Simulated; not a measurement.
**BaGeS3: a trial structure relaxed**

Aim: relax BaGeS3 from this start, calcite type (R-3c, No. 167), and see where it ends.

Computed with an electronic-structure code (DFT PBE, scalar-relativistic, plane waves, PAW, unless a step's input says otherwise).

## Step 1: The system as given

Symmetry: R-3c, No. 167, trigonal system. Conventional cell: a = 6.308 Å, b = 6.308 Å, c = 21.879 Å, α = 90.00°, β = 90.00°, γ = 120.00°. Around Ba (site symmetry -3) lie 6 S at 2.98 Å. Ge (site symmetry 32) is surrounded by 3 S at 1.65 Å. Around S (site symmetry 2) lie 1 Ge at 1.65 Å.

Structure file:

```
CELL_PARAMETERS angstrom
3.15416 1.82106 7.29291
-3.15416 1.82106 7.29291
0.00000 -3.64211 7.29291
ATOMIC_POSITIONS crystal
Ba 0.00000 0.00000 0.00000
Ba 0.50000 0.50000 0.50000
Ge 0.25000 0.25000 0.25000
Ge 0.75000 0.75000 0.75000
S 0.51200 0.98800 0.25000
S 0.25000 0.51200 0.98800
S 0.98800 0.25000 0.51200
S 0.48800 0.01200 0.75000
S 0.75000 0.48800 0.01200
S 0.01200 0.75000 0.48800
```

## Step 2: A first look at the start

File input.yaml:

```yaml
crystal:
  lattice:
    - [3.1541611181, 1.8210557707, 7.2929102808]
    - [-3.1541611181, 1.8210557707, 7.2929102808]
    - [0.0, -3.6421115412, 7.2929102808]
  atoms:
    - { symbol: Ba, position: [0.0, 0.0, 0.0] }
    - { symbol: Ba, position: [0.5, 0.5, 0.5] }
    - { symbol: Ge, position: [0.25, 0.25, 0.25] }
    - { symbol: Ge, position: [0.75, 0.75, 0.75] }
    - { symbol: S, position: [0.512, 0.988, 0.25] }
    - { symbol: S, position: [0.25, 0.512, 0.988] }
    - { symbol: S, position: [0.988, 0.25, 0.512] }
    - { symbol: S, position: [0.488, 0.012, 0.75] }
    - { symbol: S, position: [0.75, 0.488, 0.012] }
    - { symbol: S, position: [0.012, 0.75, 0.488] }
basis:
  ecutwfc: 420
kpoints:
  mp_grid: { grid: [3, 3, 3] }
hamiltonian:
  xc: pbe
scf:
  occupations: { method: gaussian, width: 0.1 }
  lower_state_search: "off"
output:
  forces: true
  stress: true
  eigenvalues: true
```

On the command line:

```console
dft run input.yaml --threads 1 --pin off --max-ram 2560MiB --backend cpu --events-out ev --progress --plain --runs-dir out
```

The program printed (excerpt; [...] marks lines left out):

```text
Warning: RAYON_NUM_THREADS=1 ignored (pool sized by the plan → 1); use --threads N
[...]
Pseudopotentials: kind: paw
Pseudopotential: Ba, paw, valence charge 10, recommended cutoff 420 eV (normal), Ba.paw
Pseudopotential: Ge, paw, valence charge 14, recommended cutoff 420 eV (normal), Ge.paw
Pseudopotential: S, paw, valence charge 6, recommended cutoff 420 eV (normal), S.paw
Functional definition: PBE
[...]
Crystal: 10 atoms, lattice volume = 251.339 Å³
Basis set: ecut = 420 eV, 4909 PW (Γ), exchange–correlation on 120×120×120 points (8 copies of the dense FFT grid, shifted against one another)
Bands: 52, of which v1, the nominal top of the filled ones, is band 42 counted from 1 (41 counted from 0)
[...]
E sigma→0 (E₀):  -25882.118486 eV
Fermi energy:    7.582702 eV
[...]
--- Forces (eV/Å), atoms counted from 1 ---
  atom   1  Ba     0.00000000     0.00000000     0.00000000
  atom   2  Ba    -0.00000000     0.00000000     0.00000000
  atom   3  Ge     0.00000000     0.00000000     0.00000000
  atom   4  Ge    -0.00000000     0.00000000     0.00000000
  atom   5  S     27.61982600    -0.00000000     0.00000000
  atom   6  S    -13.80991300    23.91947096    -0.00000000
  atom   7  S    -13.80991300   -23.91947096     0.00000000
  atom   8  S    -27.61982600    -0.00000000     0.00000000
[...]
--- Stress (GPa, compression-positive) ---
       94.967017       0.000000       0.000000
        0.000000      94.967017      -0.000000
       -0.000000      -0.000000       5.882562
  P = ⅓ Tr σ = 65.2722 GPa (652.722 kbar)
--- Band table (eV; the first three rows and the last of 6) ---
[...]
```

Wall time 5.3 s (1 thread of Arm Neoverse V2, shared host); peak memory 0.56 GiB.

From the probe: pressure 65.3 GPa, largest force 27.62 eV/Å, gap on this mesh 3.39 eV. With stress or forces this large, a rough relaxation on a coarse mesh goes ahead of the careful one.

## Step 3: Rough relaxation on the coarse mesh

Changes to input.yaml since step 2:

```diff
@@ -29 +29,6 @@
   eigenvalues: true
+relax:
+  adjacent_minimum: "off"
+  f_tol: 0.04
+  max_steps: 70
+  cell: { stress_tol: 0.4 }
```

On the command line:

```console
dft run input.yaml --threads 1 --pin off --max-ram 2560MiB --backend cpu --events-out ev --progress --plain --runs-dir out
```

The program printed:

```text
Warning: RAYON_NUM_THREADS=1 ignored (pool sized by the plan → 1); use --threads N
Engine: dft, aarch64-unknown-linux-gnu
[... 5 set-up lines as earlier in the session ...]
  parameter kappa = 0.804
  parameter beta = 0.06672455060314922
  exchange = pbe_x(kappa = kappa, mu = beta*pi^2/3)
  correlation = pbe_c(beta = beta)
Crystal: 10 atoms, lattice volume = 251.339 Å³
Basis set: ecut = 420 eV, 4909 PW (Γ), exchange–correlation on 120×120×120 points (8 copies of the dense FFT grid, shifted against one another)
Bands: 52, of which v1, the nominal top of the filled ones, is band 42 counted from 1 (41 counted from 0)
Symmetry: 12 space group operations
Space group: R-3c (ITA 167), of the structure as read, at distance tolerance 6.3e-5 Å
k-points: 6 of 27
Non-local potential: Ba, projectors of the file, l = 0: 3, l = 1: 2, l = 2: 2, l = 3: 2
Non-local potential: Ge, projectors of the file, l = 0: 2, l = 1: 2, l = 2: 3, l = 3: 1
Non-local potential: S, projectors of the file, l = 0: 2, l = 1: 2, l = 2: 2
PAW form: soft (Blöchl's): semilocal exchange-correlation on the pseudo side does not see the compensation charge
PAW one-centre angular grid: Ba, 194 points (default); XC on 64 Gauss nodes
PAW one-centre angular grid: Ge, 590 points (default); XC on 64 Gauss nodes
PAW one-centre angular grid: S, 110 points (default); XC on 64 Gauss nodes
Initial density: superposition of atomic densities (neutral atoms: chi_scale 0, normalization atom), corrected by the library's trained network
Initial wavefunctions: pseudopotential atomic-orbital guess
Functional: x = pbe(κ = 0.804, μ = 0.2195149727645171), c = pbe(β = 0.06672455060314922)
SCF iter   1: F=—  HF=-25882.139205 eV  |F-HF|=—  |Δ(HF+E_count)|=         —  Δρ=2.87e-3  dr2=1.70e-2  ethr=1.77e-3  ⟨swp⟩=12.0  Hψ=1707  notcnv=0
preconditioner: auto → Resta (q_TF=auto, 2.273 Å⁻¹)  ε∞=3.5  [insulator: Δε(μ)=3.396 eV  Ē_g=11.377 eV  σ=0.100 eV  W_gap=1.00  n_scr=46 (ndim 8)  ℏωp=18.1 eV  f_vac=0.048  D(μ)=0.00/eV (n_scr^D=0)  ε∞_Penn≈3.5]
SCF iter   2: F=—  HF=-25882.121455 eV  |F-HF|=—  |Δ(HF+E_count)|=   1.77e-2  Δρ=1.75e-3  dr2=5.66e-3  ethr=2.02e-5  ⟨swp⟩=2.0  Hψ=579  notcnv=0  defer=1
SCF iter   3: F=—  HF=-25882.118042 eV  |F-HF|=—  |Δ(HF+E_count)|=   3.41e-3  Δρ=5.01e-4  dr2=7.41e-4  ethr=6.74e-6  ⟨swp⟩=2.0  Hψ=533  notcnv=0  defer=1
SCF iter   4: F=—  HF=-25882.118453 eV  |F-HF|=—  |Δ(HF+E_count)|=   4.11e-4  Δρ=1.80e-4  dr2=7.03e-5  ethr=8.82e-7  ⟨swp⟩=2.0  Hψ=533  notcnv=0  defer=1
SCF iter   5: F=—  HF=-25882.118487 eV  |F-HF|=—  |Δ(HF+E_count)|=   3.40e-5  Δρ=5.61e-5  dr2=1.06e-5  ethr=8.36e-8  ⟨swp⟩=2.0  Hψ=473  notcnv=0  defer=1
SCF iter   6: F=—  HF=-25882.118485 eV  |F-HF|=—  |Δ(HF+E_count)|=   1.82e-6  Δρ=1.76e-5  dr2=9.83e-7  ethr=1.27e-8  ⟨swp⟩=2.0  Hψ=401  notcnv=0  defer=1
SCF iter   7: F=-25882.118486 eV  HF=-25882.118486 eV  |F-HF|=5.75e-8  |Δ(HF+E_count)|=   8.93e-7  Δρ=3.72e-6  dr2=4.36e-8  ethr=1.19e-10  ⟨swp⟩=12.3  Hψ=1789  notcnv=0
SCF 1 converged in 7 iterations: F = -25882.118486 eV  dr2 = 4.36e-8
relax step   1: F+E_penalty+E_count = -25882.11848602 eV  Δ(F+E_penalty+E_count) = +0.000e0 eV  max|allowed force component| = 2.762e1 eV/Å  Δτ_max = 0.0000 Å  P = +65.272 GPa  Ω = 251.339 Å³  (7 SCF iters, dr2 threshold 1.00e-7 eV, accepted)
Crystal: 10 atoms, lattice volume = 268.983 Å³
Basis set: ecut = 420 eV, 5245 PW (Γ), exchange–correlation on 120×120×120 points (8 copies of the dense FFT grid, shifted against one another)
Initial density: handed on by an earlier stage of this run
Initial wavefunctions: those handed on with the density
iter 1 solved again at ethr=2.11e-3 eV; its pass at ethr=3.10e-3 eV (dr2=1.78e0 eV) is discarded
SCF iter   1: F=—  HF=-25906.834686 eV  |F-HF|=—  |Δ(HF+E_count)|=         —  Δρ=2.06e-2  dr2=1.78e0  ethr=2.11e-3  ⟨swp⟩=1.0  Hψ=1821  notcnv=0
preconditioner: auto → Resta (q_TF=auto, 2.247 Å⁻¹)  ε∞=3.7  [insulator: Δε(μ)=2.913 eV  Ē_g=10.653 eV  σ=0.100 eV  W_gap=1.00  n_scr=46 (ndim 8)  ℏωp=17.5 eV  f_vac=0.060  D(μ)=0.00/eV (n_scr^D=0)  ε∞_Penn≈3.7]
SCF iter   2: F=—  HF=-25906.372146 eV  |F-HF|=—  |Δ(HF+E_count)|=   4.63e-1  Δρ=9.81e-3  dr2=2.46e-1  ethr=2.11e-3  ⟨swp⟩=3.0  Hψ=526  notcnv=0
SCF iter   3: F=—  HF=-25906.320908 eV  |F-HF|=—  |Δ(HF+E_count)|=   5.12e-2  Δρ=2.27e-3  dr2=1.62e-2  ethr=2.93e-4  ⟨swp⟩=2.7  Hψ=615  notcnv=0
SCF iter   4: F=—  HF=-25906.316829 eV  |F-HF|=—  |Δ(HF+E_count)|=   4.08e-3  Δρ=9.23e-4  dr2=3.73e-3  ethr=1.92e-5  ⟨swp⟩=2.0  Hψ=525  notcnv=0
SCF iter   5: F=—  HF=-25906.317498 eV  |F-HF|=—  |Δ(HF+E_count)|=   6.70e-4  Δρ=2.70e-4  dr2=4.07e-4  ethr=4.44e-6  ⟨swp⟩=2.0  Hψ=534  notcnv=0
SCF iter   6: F=—  HF=-25906.317755 eV  |F-HF|=—  |Δ(HF+E_count)|=   2.57e-4  Δρ=5.79e-5  dr2=1.08e-5  ethr=4.85e-7  ⟨swp⟩=2.0  Hψ=513  notcnv=0
SCF iter   7: F=-25906.317774 eV  HF=-25906.317772 eV  |F-HF|=1.50e-6  |Δ(HF+E_count)|=   1.74e-5  Δρ=1.50e-5  dr2=8.17e-7  ethr=1.19e-9  ⟨swp⟩=9.5  Hψ=1730  notcnv=0
SCF 2 converged in 7 iterations: F = -25906.317774 eV  dr2 = 8.17e-7
relax step   2: F+E_penalty+E_count = -25906.31777389 eV  Δ(F+E_penalty+E_count) = -2.420e1 eV  max|allowed force component| = 6.114e0 eV/Å  Δτ_max = 0.1993 Å  P = +21.938 GPa  Ω = 268.983 Å³  energy of the carried Pulay correction = -2.096e-3 eV  (7 SCF iters, dr2 threshold 1.00e-6 eV, accepted)
Crystal: 10 atoms, lattice volume = 305.424 Å³
Basis set: ecut = 420 eV, 6013 PW (Γ), exchange–correlation on 120×120×120 points (8 copies of the dense FFT grid, shifted against one another)
iter 1 solved again at ethr=3.36e-4 eV; its pass at ethr=3.10e-3 eV (dr2=2.82e-1 eV) is discarded
SCF iter   1: F=—  HF=-25910.022465 eV  |F-HF|=—  |Δ(HF+E_count)|=         —  Δρ=7.13e-3  dr2=2.80e-1  ethr=3.36e-4  ⟨swp⟩=1.7  Hψ=1807  notcnv=0
preconditioner: auto → Resta (q_TF=auto, 2.200 Å⁻¹)  ε∞=3.5  [insulator: Δε(μ)=2.844 eV  Ē_g=10.391 eV  σ=0.100 eV  W_gap=1.00  n_scr=58 (ndim 8)  ℏωp=16.5 eV  f_vac=0.100  D(μ)=0.00/eV (n_scr^D=0)  ε∞_Penn≈3.5]
SCF iter   2: F=—  HF=-25909.952015 eV  |F-HF|=—  |Δ(HF+E_count)|=   7.04e-2  Δρ=3.61e-3  dr2=8.26e-2  ethr=3.33e-4  ⟨swp⟩=2.8  Hψ=585  notcnv=0
SCF iter   3: F=—  HF=-25909.932090 eV  |F-HF|=—  |Δ(HF+E_count)|=   1.99e-2  Δρ=8.60e-4  dr2=5.83e-3  ethr=9.83e-5  ⟨swp⟩=3.2  Hψ=610  notcnv=0
SCF iter   4: F=—  HF=-25909.933233 eV  |F-HF|=—  |Δ(HF+E_count)|=   1.14e-3  Δρ=3.83e-4  dr2=6.72e-4  ethr=6.94e-6  ⟨swp⟩=2.0  Hψ=554  notcnv=0
SCF iter   5: F=—  HF=-25909.933495 eV  |F-HF|=—  |Δ(HF+E_count)|=   2.62e-4  Δρ=1.81e-4  dr2=9.02e-5  ethr=8.00e-7  ⟨swp⟩=2.8  Hψ=588  notcnv=0
SCF iter   6: F=—  HF=-25909.933526 eV  |F-HF|=—  |Δ(HF+E_count)|=   3.20e-5  Δρ=4.39e-5  dr2=7.82e-6  ethr=1.07e-7  ⟨swp⟩=2.7  Hψ=585  notcnv=0
SCF iter   7: F=-25909.933552 eV  HF=-25909.933550 eV  |F-HF|=1.60e-6  |Δ(HF+E_count)|=   2.36e-5  Δρ=1.26e-5  dr2=8.81e-7  ethr=1.19e-9  ⟨swp⟩=10.7  Hψ=1856  notcnv=0
SCF 3 converged in 7 iterations: F = -25909.933552 eV  dr2 = 8.81e-7
relax step   3: F+E_penalty+E_count = -25909.93355167 eV  Δ(F+E_penalty+E_count) = -3.616e0 eV  max|allowed force component| = 3.030e0 eV/Å  Δτ_max = 0.0015 Å  P = +9.114 GPa  Ω = 305.424 Å³  energy of the carried Pulay correction = -6.007e-3 eV  (7 SCF iters, dr2 threshold 1.00e-6 eV, accepted)
[... 12 lines left out ...]
relax step   4: F+E_penalty+E_count = -25911.21341396 eV  Δ(F+E_penalty+E_count) = -1.280e0 eV  max|allowed force component| = 8.690e-1 eV/Å  Δτ_max = 0.0401 Å  P = +2.390 GPa  Ω = 333.107 Å³  energy of the carried Pulay correction = -8.656e-3 eV  (7 SCF iters, dr2 threshold 1.00e-6 eV, accepted)
[... 11 lines left out ...]
relax step   5: F+E_penalty+E_count = -25911.34987164 eV  Δ(F+E_penalty+E_count) = -1.365e-1 eV  max|allowed force component| = 2.049e-1 eV/Å  Δτ_max = 0.0190 Å  P = +0.429 GPa  Ω = 343.839 Å³  energy of the carried Pulay correction = -9.618e-3 eV  (6 SCF iters, dr2 threshold 1.00e-6 eV, accepted)
[... 10 lines left out ...]
relax step   6: F+E_penalty+E_count = -25911.35671526 eV  Δ(F+E_penalty+E_count) = -6.844e-3 eV  max|allowed force component| = 3.370e-2 eV/Å  Δτ_max = 0.0102 Å  P = +0.002 GPa  Ω = 344.553 Å³  energy of the carried Pulay correction = -9.680e-3 eV  (5 SCF iters, dr2 threshold 1.00e-6 eV, accepted)
Basis set: ecut = 420 eV, 6765 PW (Γ), exchange–correlation on 128×128×128 points (8 copies of the dense FFT grid, shifted against one another)
Initial wavefunctions: pseudopotential atomic-orbital guess (no wavefunctions were taken with the density)
iter 1 solved again at ethr=1.04e-6 eV; its pass at ethr=3.10e-3 eV (dr2=8.72e-4 eV) is discarded
SCF iter   1: F=—  HF=-25911.172691 eV  |F-HF|=—  |Δ(HF+E_count)|=         —  Δρ=2.52e-3  dr2=6.53e-4  ethr=1.04e-6  ⟨swp⟩=2.7  Hψ=2164  notcnv=0
preconditioner: auto → Resta (q_TF=auto, 2.156 Å⁻¹)  ε∞=3.4  [insulator: Δε(μ)=2.690 eV  Ē_g=9.933 eV  σ=0.100 eV  W_gap=1.00  n_scr=64 (ndim 8)  ℏωp=15.5 eV  f_vac=0.095  D(μ)=0.00/eV (n_scr^D=0)  ε∞_Penn≈3.4]
SCF iter   2: F=—  HF=-25911.324519 eV  |F-HF|=—  |Δ(HF+E_count)|=   1.52e-1  Δρ=1.28e-3  dr2=1.87e-4  ethr=7.78e-7  ⟨swp⟩=2.0  Hψ=552  notcnv=0
SCF iter   3: F=—  HF=-25911.392872 eV  |F-HF|=—  |Δ(HF+E_count)|=   6.84e-2  Δρ=4.42e-4  dr2=4.13e-5  ethr=2.22e-7  ⟨swp⟩=2.0  Hψ=492  notcnv=0
SCF iter   4: F=—  HF=-25911.402854 eV  |F-HF|=—  |Δ(HF+E_count)|=   9.98e-3  Δρ=3.54e-5  dr2=6.04e-6  ethr=4.92e-8  ⟨swp⟩=2.0  Hψ=552  notcnv=0
SCF iter   5: F=—  HF=-25911.402851 eV  |F-HF|=—  |Δ(HF+E_count)|=   3.54e-6  Δρ=8.68e-6  dr2=2.36e-7  ethr=7.19e-9  ⟨swp⟩=2.0  Hψ=545  notcnv=0
SCF iter   6: F=—  HF=-25911.402852 eV  |F-HF|=—  |Δ(HF+E_count)|=   1.09e-6  Δρ=2.92e-6  dr2=5.01e-8  ethr=2.80e-10  ⟨swp⟩=2.0  Hψ=516  notcnv=0
SCF iter   7: F=-25911.402852 eV  HF=-25911.402852 eV  |F-HF|=1.55e-8  |Δ(HF+E_count)|=   4.28e-8  Δρ=1.03e-6  dr2=6.28e-9  ethr=7.62e-12  ⟨swp⟩=5.2  Hψ=1398  notcnv=0
SCF 7 converged in 7 iterations: F = -25911.402852 eV  dr2 = 6.28e-9
relax step   7: F+E_penalty+E_count = -25911.40285203 eV  Δ(F+E_penalty+E_count) = -4.614e-2 eV  max|allowed force component| = 3.646e-2 eV/Å  Δτ_max = 0.0000 Å  P = +0.246 GPa  Ω = 344.553 Å³  stress off target by 2.84e-1 GPa  SCF on the basis re-selected at this cell (its energy is not comparable with the rows above)  (7 SCF iters)
basis re-selected at this cell: Δ(F+E_penalty+E_count) = -4.614e-2 eV, ΔP = +0.244 GPa vs the last step (what re-selecting the basis moved, of the pressure what is left beyond the Pulay correction that the steps carried, after the strain that the cell walked since its last selection, with what the two solves' SCF thresholds leave and, on support functions, any second-order correction that the steps lacked; it is no measure of the basis error at this ecutwfc). The dense FFT grid was sized anew with the basis: this SCF ran on 64×64×64 points, the steps before it on 60×60×60, so part of this shift can come from that change (see relax.cell in the input reference). This SCF's stress stands 2.84e-1 GPa from its target on what of the cell is left free (relax.cell.stress_tol is 4.00e-1 GPa) and its largest allowed force component is 3.65e-2 eV/Å (relax.f_tol is 4.00e-2 eV/Å): within both
SCF converged after 7 iterations
Free energy (F): -25911.402852 eV
Harris-Foulkes:  -25911.402852 eV  (|F-HF|=1.55e-8)
Internal energy: -25911.402852 eV  (E = F + TS)
E sigma→0 (E₀):  -25911.402852 eV
Fermi energy:    4.017719 eV
--- Per-component energies (eV) ---
  E_band       = -705.579186
  E_kinetic    = 1195.201354
  E_local      = -8296.970910  (includes V_loc(G=0)·N_el)
  E_nonlocal   = 1125.192915
  E_hartree    = 3461.979004
  E_xc         = -1067.753032
  E_vxc        = -921.430312  (∫ρ·V_xc dr)
  E_paw        = -18096.036631  (= ΣΔE_a)
  E_vpaw       = -731.530618  (= ΣTr[D̂ρ^β])
  E_aug_tail   = 0.000672  (compensation charges beyond the density's cutoff)
  E_ewald      = -4233.016224
  E_smearing   = -0.000000  (= −TS)
  E_closure    = 0.000000  (closes the sum)
  Σ components = -25911.402852   (vs F -25911.402852, Δ=0.00e0)
--- Forces (eV/Å), atoms counted from 1 ---
  atom   1  Ba    -0.00000000     0.00000000     0.00000000
  atom   2  Ba     0.00000000    -0.00000000     0.00000000
  atom   3  Ge    -0.00000000    -0.00000000    -0.00000000
  atom   4  Ge     0.00000000     0.00000000     0.00000000
  atom   5  S     -0.03646113     0.00000000     0.00000000
  atom   6  S      0.01823057    -0.03157627     0.00000000
  atom   7  S      0.01823057     0.03157627    -0.00000000
  atom   8  S      0.03646113    -0.00000000    -0.00000000
  atom   9  S     -0.01823057     0.03157627    -0.00000000
  atom  10  S     -0.01823057    -0.03157627     0.00000000
  max |Σ_I F_I| component: 6.94e-18 eV/Å
--- Stress (GPa, compression-positive) ---
        0.227541      -0.000000      -0.000000
       -0.000000       0.227541       0.000000
       -0.000000       0.000000       0.283981
  P = ⅓ Tr σ = 0.2464 GPa (2.464 kbar)
--- Band table (eV; the first three rows and the last of 6) ---
  k-point 0: bands = ["-23.5384", "-23.5352", "-21.5791", "-21.5791", "-21.4857", "-21.4857", "-21.4857", "-21.4857", "-21.4118", "-21.4118", "-21.4118", "-21.4118", "-9.9953", "-9.7857", "-9.2405", "-9.2405", "-8.8122", "-8.8122", "-8.7663", "-8.4644", "-8.3533", "-8.3533", "-7.7587", "-7.7587", "-3.5259", "-3.3540", "-0.4033", "-0.4033", "-0.1328", "-0.1328", "0.1531", "1.2602", "1.4584", "1.4584", "1.8736", "2.1993", "2.1993", "2.2381", "2.2381", "2.4501", "2.5855", "2.5855", "5.4534", "5.4983", "6.0901", "6.2180", "7.1622", "7.3569", "7.3569", "7.6152", "7.6152", "8.5698"]
  k-point 1: bands = ["-23.5376", "-23.5360", "-21.5791", "-21.5791", "-21.4857", "-21.4857", "-21.4857", "-21.4857", "-21.4118", "-21.4118", "-21.4118", "-21.4118", "-9.8704", "-9.8619", "-9.2120", "-9.0977", "-9.0897", "-9.0005", "-8.6720", "-8.6668", "-8.1080", "-8.0034", "-7.9334", "-7.8584", "-3.4210", "-3.3976", "-0.2655", "-0.2418", "-0.1052", "-0.0578", "0.4654", "0.8665", "1.6310", "1.6589", "1.8100", "1.8399", "1.9900", "2.1172", "2.1498", "2.2474", "2.5317", "2.5836", "5.4254", "5.7479", "5.8578", "6.0477", "7.3916", "7.4102", "7.6211", "7.7356", "7.7438", "7.8900"]
  k-point 2: bands = ["-23.5376", "-23.5360", "-21.5791", "-21.5791", "-21.4857", "-21.4857", "-21.4857", "-21.4857", "-21.4118", "-21.4118", "-21.4118", "-21.4118", "-9.9317", "-9.8084", "-9.2416", "-9.2106", "-8.8797", "-8.8064", "-8.7826", "-8.7546", "-8.1864", "-8.1863", "-7.8191", "-7.7655", "-3.4799", "-3.3354", "-0.3325", "-0.1936", "-0.0571", "-0.0500", "0.5371", "0.7806", "1.4234", "1.5183", "1.9262", "1.9763", "2.0203", "2.0936", "2.1632", "2.3330", "2.4694", "2.6080", "5.3648", "5.7271", "5.9475", "6.0802", "7.2242", "7.4376", "7.6686", "7.7840", "7.8403", "7.9478"]
  k-point 5: bands = ["-23.5368", "-23.5368", "-21.5791", "-21.5791", "-21.4857", "-21.4857", "-21.4857", "-21.4857", "-21.4118", "-21.4118", "-21.4118", "-21.4118", "-9.9276", "-9.8100", "-9.2487", "-9.1541", "-9.0342", "-8.8303", "-8.7928", "-8.5961", "-8.2531", "-8.0773", "-7.8689", "-7.7808", "-3.4707", "-3.3497", "-0.3168", "-0.1927", "-0.1016", "-0.0353", "0.6151", "0.7895", "1.4783", "1.5474", "1.8877", "1.9391", "1.9937", "2.0899", "2.1431", "2.2003", "2.5179", "2.5828", "5.5721", "5.6717", "5.8988", "6.0108", "7.2590", "7.5438", "7.5973", "7.7983", "7.7988", "7.9107"]
--- Relaxed structure (6 steps of the walk, 6 accepted, 1 SCFs on fresh bases) ---
  F+E_penalty+E_count = -25911.40285203 eV   max|allowed force component| = 3.646e-2 eV/Å   (the final SCF, on the basis selected at the relaxed cell)
  cell:  # Å, volume = 344.5531 Å³
    - [3.516436001193644, 2.030215271914007, 8.04377858400076]
    - [-3.516436001193644, 2.030215271914007, 8.04377858400076]
    - [-8.037618174081756e-33, -4.060430543717718, 8.043778584028598]
  atoms:
    - { symbol: Ba, position: [-2.8180851821711525e-19, -2.81808518217116e-19, 5.636170364362818e-19] }
    - { symbol: Ba, position: [0.5, 0.5, 0.5] }
    - { symbol: Ge, position: [0.25, 0.25, 0.25] }
    - { symbol: Ge, position: [0.7499999999999999, 0.7499999999999999, 0.75] }
    - { symbol: S, position: [0.5543343815709344, 0.9456656184290655, 0.24999999999999994] }
    - { symbol: S, position: [0.2500000000000001, 0.5543343815709345, 0.9456656184290657] }
    - { symbol: S, position: [0.9456656184290655, 0.24999999999999983, 0.5543343815709344] }
    - { symbol: S, position: [0.4456656184290655, 0.0543343815709344, 0.75] }
    - { symbol: S, position: [0.7499999999999999, 0.4456656184290654, 0.05433438157093434] }
    - { symbol: S, position: [0.0543343815709344, 0.75, 0.4456656184290656] }
```

Run time: 44 s. Hardware: 1 thread of Arm Neoverse V2, shared host; peak memory 0.65 GiB.

Relaxation path:

```
step  E - E(step 1) (eV/cell)  largest force component (eV/Å)  pressure (GPa)  volume (Å³)
   1                   0.0000                         27.6198           65.27       251.34
   2                 -24.1993                          6.1139           21.94       268.98
   3                 -27.8151                          3.0299            9.11       305.42
   4                 -29.0949                          0.8690            2.39       333.11
   5                 -29.2314                          0.2049            0.43       343.84
   6                 -29.2382                          0.0337            0.00       344.55
   7                 -29.2844                          0.0365            0.25       344.55
```

Step 1 is the start. Step 7 repeats the geometry before it on a plane-wave basis chosen anew for that cell, so its energy need not be comparable with the rows above.

Lengths and angles in the start's conventional setting:

|  | before | after | change |
| --- | --- | --- | --- |
| a (Å) | 6.308 | 7.033 | +11.5 % |
| b (Å) | 6.308 | 7.033 | +11.5 % |
| c (Å) | 21.879 | 24.131 | +10.3 % |
| volume (Å³/atom) | 25.13 | 34.46 | +37.1 % |
| shortest distance (Å) | 1.653 | 2.140 | +29.5 % |
| space group (0.01 Å) | R-3c | R-3c | same |

The run keeps the 12 symmetry operations of the start, so it could not have lowered the symmetry.

(Continued in part 2 of 2.)
